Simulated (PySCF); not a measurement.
# doublet SnSe+ at 6 levels

Aim: a comparison of 6 runs (UB2PLYP/STO-3G, UB3LYP/STO-3G, UPBE/STO-3G, UPBE0/STO-3G, USVWN5/STO-3G, UMP2/STO-3G) of doublet SnSe+. 

The results are computed with PySCF 2.14.0.

3 further runs of the same task are left out: 3 set aside as unsound or not needed.

## Step 1: The molecule

The species is SnSe+ (2 atoms), meant as a doublet with charge +1. SMILES of the parent species: `[Se][Sn]`. The shape comes from GFN2-xTB, which is rough for such elements, and wasn't checked as a minimum. That shape belongs to the parent species and isn't relaxed for this state.

Bond lengths: Se1–Sn2 2.338 Å.

## Step 2: The energy at UB2PLYP/STO-3G (run 1)

job.py

```python
from pyscf import gto, dft, mp

mol = gto.M(
    atom='Se 0.000000 0.000000 0.000000; Sn 0.000000 0.000000 2.338340',
    max_memory=1860,
    verbose=3,
    charge=1,
    spin=1,
    basis='sto-3g',
)

mf = dft.UKS(mol)
mf.xc = '0.53*HF + 0.47*B88, 0.73*LYP'
mf.conv_tol = 1e-10
mf.grids.level = 5
mf.kernel()
if not mf.converged:
    mf = mf.newton().run(mf.mo_coeff, mf.mo_occ)

pt = mp.MP2(mf, frozen=27).run()
e_final = mf.e_tot + 0.27 * pt.e_corr
print('PT2 part  %.8f' % (0.27 * pt.e_corr))
print('E(%s) = %.9f' % ('B2PLYP', e_final))
```

Launch:

```bash
$ OMP_NUM_THREADS=1 python job.py
```

What it wrote:

```text
WARN: HOMO -0.663921329712017 >= LUMO -0.663921329712061

converged SCF energy = -8339.17383472285  <S^2> = 0.7720194  2S+1 = 2.0218995
E(UMP2) = -8339.29040548362  E_corr = -0.116570760771282
E(SCS-UMP2) = -8339.28911612576  E_corr = -0.115281402906827
PT2 part  -0.03147411
E(B2PLYP) = -8339.205308828
```

Wall time 2.6 s (1 thread of AMD EPYC 9R45 (Zen 5), shared host); peak memory 0.26 GiB.

## Step 3: A single-point energy at UB3LYP/STO-3G (run 2)

input.py

```python
from pyscf import gto, dft

mol = gto.Mole()
mol.atom = '''
Se   0.000000   0.000000   0.000000
Sn   0.000000   0.000000   2.338340
'''
mol.max_memory = 1860
mol.charge = 1
mol.verbose = 3
mol.basis = 'sto-3g'
mol.spin = 1
mol.build()

mf = dft.UKS(mol, xc='b3lyp')
mf.conv_tol = 1e-10
mf.grids.level = 5
mf.kernel()
if not mf.converged:
    mf = mf.newton().run(mf.mo_coeff, mf.mo_occ)

e_final = mf.e_tot
print('Final energy', e_final)
```

Launch:

```bash
$ OMP_NUM_THREADS=1 python input.py
```

What it wrote:

```text
WARN: HOMO -0.667959661705664 >= LUMO -0.667959661705626

converged SCF energy = -8339.95320557912  <S^2> = 0.75750804  2S+1 = 2.007494
Final energy -8339.95320557912
```

Wall time 2.7 s (1 thread of AMD EPYC 9R45 (Zen 5), shared host); peak memory 0.25 GiB.

Run 3 isn't shown in full; the table further down has it.

## Step 4: The energy at UPBE0/STO-3G (run 4)

input.xyz

```xyz
2
SeSn
Se     0.000000     0.000000     0.000000
Sn     0.000000     0.000000     2.338340
```

job.py

```python
from pyscf import gto, dft

system = gto.M(
    atom='input.xyz',
    charge=1,
    basis='sto-3g',
    max_memory=1860,
    verbose=3,
    spin=1,
)

myscf = dft.UKS(system)
myscf.xc = 'pbe0'
myscf.conv_tol = 1e-10
myscf.grids.level = 5
myscf.kernel()
if not myscf.converged:
    myscf = myscf.newton().run(myscf.mo_coeff, myscf.mo_occ)

e_tot = myscf.e_tot
print('E(%s) = %.9f' % ('PBE0', e_tot))
```

Launch:

```bash
$ OMP_NUM_THREADS=1 python job.py
```

What it wrote:

```text
converged SCF energy = -8339.48333331206  <S^2> = 0.76659724  2S+1 = 2.0165289
E(PBE0) = -8339.483333312
```

It took 2.5 s on 1 thread of AMD EPYC 9R45 (Zen 5), shared host; peak memory 0.25 GiB.

Run 5 isn't shown in full; the table further down has it.

## Step 5: The energy at UMP2/STO-3G (run 6)

run.py

```python
from pyscf import gto, mp

molecule = gto.M(
    atom='Se 0.000000 0.000000 0.000000; Sn 0.000000 0.000000 2.338340',
    basis='sto-3g',
    verbose=3,
    charge=1,
    spin=1,
    max_memory=1860,
)

mf = molecule.UHF()
mf.conv_tol = 1e-10
mf.kernel()
if not mf.converged:
    mf = mf.newton().run(mf.mo_coeff, mf.mo_occ)

pt = mp.MP2(mf, frozen=27).run()
etot = pt.e_tot
print('Final energy', etot)
```

Launch:

```bash
$ OMP_NUM_THREADS=1 python run.py
```

What it wrote:

```text
SCF not converged.
SCF energy = -8336.66294641835 after 50 cycles  <S^2> = 0.78960451  2S+1 = 2.03922
converged SCF energy = -8336.67377275808  <S^2> = 1.6695942  2S+1 = 2.7709884
E(UMP2) = -8336.71594384972  E_corr = -0.0421710916377269
E(SCS-UMP2) = -8336.7108495586  E_corr = -0.0370768005161514
Final energy -8336.715943849718
```

Wall time 0.88 s (1 thread of AMD EPYC 9R45 (Zen 5), shared host); peak memory 0.12 GiB.

## Step 6: Overview of the runs

```csv
run,level,frozen core orbitals,integration grid,energy (Eh),HOMO energy (eV),LUMO energy (eV),⟨S²⟩,wall time
1,UB2PLYP/STO-3G,27,5,-8339.205309,-11.88,-7.97,0.772,2.6 s
2,UB3LYP/STO-3G,–,5,-8339.953206,-11.09,-9.61,0.758,2.7 s
3,UPBE/STO-3G,–,5,-8338.950208,-10.42,-10.18,0.758,2.8 s
4,UPBE0/STO-3G,–,5,-8339.483333,-11.32,-9.35,0.767,2.5 s
5,USVWN5/STO-3G,–,5,-8330.614697,-10.55,-10.47,0.755,1.7 s
6,UMP2/STO-3G,27,–,-8336.715944,-12.51,-4.38,1.670,0.88 s
```

## Step 7: What came out

```
                                                         quantity           value
                                              run 6: total energy  -8336.71594 Eh
run 6: HOMO energy (Hartree–Fock orbitals) (highest over α and β)       -12.51 eV
 run 6: LUMO energy (Hartree–Fock orbitals) (lowest over α and β)        -4.38 eV
              run 6: correlation energy (27 core orbitals frozen)       -42.2 mEh
                         run 6: ⟨S²⟩ of the reference determinant           1.670
```

**Reading.** Totals of different functionals can't be ranked against each other. In runs 1, 2, 3, 4, 5, 6 the basis is minimal, so the values are rough. In runs 1, 2, 3, 4, 5, 6 relativity is left out where basis or elements ask for it. Spin contamination of the reference: run 6 ⟨S²⟩ = 1.67. Where it is this large, the reference is a mixture of spin states, and values that rest on it are in doubt. All runs together took 13 s, the longest 2.8 s.
